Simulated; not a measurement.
# AlNi: a trial structure relaxed

Where does AlNi go from the start given, FeO type (R-3m, No. 166)?

Method: DFT PBE, scalar-relativistic, plane waves, PAW.

### Step 1. The structure to begin with

It takes space group R-3m (No. 166, trigonal). The conventional cell has a = 3.232 Å, b = 3.232 Å, c = 8.036 Å, α = 90.00°, β = 90.00°, γ = 120.00°. Around Al (site symmetry -3m) lie 6 Ni at 2.30 Å. Around Ni (site symmetry -3m) lie 6 Al at 2.30 Å.

As a file:

```
CELL_PARAMETERS angstrom
1.61594 0.93297 2.67868
-1.61594 0.93297 2.67868
0.00000 -1.86593 2.67868
ATOMIC_POSITIONS crystal
Al 0.00000 0.00000 0.00000
Ni 0.50000 0.50000 0.50000
```

### Step 2. Probe: one point at the start

The input, input.yaml:

```yaml
crystal:
  lattice:
    - [1.6159448276, 0.9329661813, 2.6786803395]
    - [-1.6159448276, 0.9329661813, 2.6786803395]
    - [0.0, -1.8659323626, 2.6786803395]
  atoms:
    - { symbol: Al, position: [0.0, 0.0, 0.0] }
    - { symbol: Ni, position: [0.5, 0.5, 0.5], spin: 2.0 }
basis:
  ecutwfc: 420
kpoints:
  mp_grid: { grid: [6, 6, 6] }
hamiltonian:
  xc: pbe
scf:
  occupations: { method: gaussian, width: 0.1 }
  lower_state_search: "off"
output:
  forces: true
  stress: true
  eigenvalues: true
  populations: true
magnetization:
  spin_polarized: true
```

Run with:

```sh
> dft run input.yaml --threads 1 --pin off --max-ram 2560MiB --backend cpu --events-out ev --progress --plain --runs-dir out
```

Standard output, shortened:

```text
Warning: RAYON_NUM_THREADS=1 ignored (pool sized by the plan → 1); use --threads N
[...]
Pseudopotentials: kind: paw
Pseudopotential: Al, paw, valence charge 3, recommended cutoff 420 eV (normal), Al.paw
Pseudopotential: Ni, paw, valence charge 18, recommended cutoff 420 eV (normal), Ni.paw
Functional definition: PBE
[...]
Crystal: 2 atoms, lattice volume = 24.231 Å³
Basis set: ecut = 420 eV, 489 PW (Γ), exchange–correlation on 48×48×48 points (8 copies of the dense FFT grid, shifted against one another)
Bands: 16, of which v1, the nominal top of the filled ones, is band 11 counted from 1 (10 counted from 0)
Symmetry: 12 space group operations
Space group: R-3m (ITA 166), of the structure as read, at distance tolerance 2.9e-5 Å
Magnetic group: BNS 166.97 (UNI 1327), of the structure as read, at distance tolerance 2.9e-5 Å
k-points: 32 of 216
[...]
WARN: the starting moments were not kept: the SCF closed with an absolute magnetisation of 2.7e-6 μB, where they sum to 2 μB in size (1 site). That is at most 0.1 of that sum. Measured as dr2_m measures the in/out step, that magnetisation stands 6.0e-12 eV from none, at or under the [...]
Free energy (F): -6376.952261 eV
[...]
E sigma→0 (E₀):  -6376.948340 eV
Entropy (-TS):   -0.007842 eV (-3.921 meV/atom)
Fermi energy:    13.697778 eV
[...]
--- Forces (eV/Å), atoms counted from 1 ---
  atom   1  Al     0.00000000    -0.00000000     0.00000000
  atom   2  Ni     0.00000000     0.00000000     0.00000000
[...]
--- Stress (GPa, compression-positive) ---
       24.854782       0.000000      -0.000000
        0.000000      24.854782      -0.000000
        0.000000      -0.000000      29.939362
  P = ⅓ Tr σ = 26.5496 GPa (265.496 kbar)
--- Band table (eV; the first three rows and the last of 64) ---
  k-point 0 ↑: bands = ["-89.5769", "-50.0171", "-50.0086", "-50.0086", "2.7602", "11.0931", "11.1607", "11.1607", "11.2642", "11.2642", "21.2357", "21.6438", "21.6438", "24.7328", "25.0292", "25.0292"]
[...]
--- Löwdin populations: 2 sites ---
  site symbol       q [e]    m [muB]
     0     Al      3.2081    -0.0000
     1     Ni     17.6533    -0.0000
  spilling = 0.006600 (of n_electrons = 21.000000)
```

It took 6.2 s on 1 thread of an x86-64 CPU, shared host; peak memory 0.31 GiB.

Site by site:

```tsv
atom	Löwdin electrons
Al1	3.21
Ni2	17.65
```

From the probe: pressure 26.5 GPa, largest force 0.00 eV/Å, gap on this mesh none (metal). With stress or forces this large, a rough relaxation on a coarse mesh goes ahead of the careful one.

(Part 1 of 4 ends here.)
